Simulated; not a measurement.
Task: a rigid scan of one bond angle of C2H5AlO, SMILES C=C[O][AlH2], with the program, Python API. Give the script and its output. Use (for the species named): PBE, def2-SVP basis, multiplicity 1.

```yaml
atoms:
  - { symbol: C, position_ang: [0.9726, 1.6932, -0.1166] }
  - { symbol: C, position_ang: [0.2188, 0.6697, 0.2336] }
  - { symbol: O, position_ang: [0.0555, -0.4008, -0.6541] }
  - { symbol: Al, position_ang: [-0.8105, -1.9114, -0.1867] }
  - { symbol: H, position_ang: [1.0329, 2.5686, 0.5309] }
  - { symbol: H, position_ang: [1.3953, 1.7963, -1.1033] }
  - { symbol: H, position_ang: [-0.2155, 0.6505, 1.2172] }
  - { symbol: H, position_ang: [-0.9725, -3.1136, -1.2259] }
  - { symbol: H, position_ang: [-1.5880, -1.9987, 1.2877] }
```

The script, `c2h5alo_bend.py`:
```python
# -*- coding: utf-8 -*-
import dft as az
from ase import Atoms


def main():
    atoms = Atoms(["C", "C", "O", "Al", "H", "H", "H", "H", "H"], positions=[
        (0.9726, 1.6932, -0.1166),
        (0.2188, 0.6697, 0.2336),
        (0.0555, -0.4008, -0.6541),
        (-0.8105, -1.9114, -0.1867),
        (1.0329, 2.5686, 0.5309),
        (1.3953, 1.7963, -1.1033),
        (-0.2155, 0.6505, 1.2172),
        (-0.9725, -3.1136, -1.2259),
        (-1.588, -1.9987, 1.2877),
    ])

    first = (
        az.Crystal.molecule_from_ase(atoms).calculation()
        .basis(gaussian="def2-SVP")
        .functional("pbe")
        .relax(force_tolerance=0.02, max_steps=80)
    )
    atoms.positions = first.run(threads=1, pin="off").report["positions_ang"]

    rows = []
    for angle in [90, 100, 110, 120, 135, 150, 165, 179]:
        bent = atoms.copy()
        bent.set_angle(1, 2, 3, angle, indices=[3, 7, 8])
        model = (
            az.Crystal.molecule_from_ase(bent).calculation()
            .basis(gaussian="def2-SVP")
            .functional("pbe")
        )
        rows.append((angle, model.run(threads=1, pin="off").report["free_energy_ev"]))
    floor = min(e for _, e in rows)
    for angle, e in rows:
        print(f"angle C1-O2-Al3 = {angle:3d} deg   {1000 * (e - floor):9.1f} meV")


if __name__ == "__main__":
    main()
```

Running `python c2h5alo_bend.py` prints:
```text
angle C1-O2-Al3 =  90 deg      1157.2 meV
angle C1-O2-Al3 = 100 deg       512.4 meV
angle C1-O2-Al3 = 110 deg       207.2 meV
angle C1-O2-Al3 = 120 deg        65.3 meV
angle C1-O2-Al3 = 135 deg         0.0 meV
angle C1-O2-Al3 = 150 deg        17.5 meV
angle C1-O2-Al3 = 165 deg        59.0 meV
angle C1-O2-Al3 = 179 deg        85.5 meV
```

The scan is rigid, and the energies are electronic, in a modest basis. The zero is the lowest point of the grid, which needn't be the minimum. Finished in 34 s on 1 thread of Arm Neoverse V1, with other jobs on the host, peak memory 0.2 GiB.
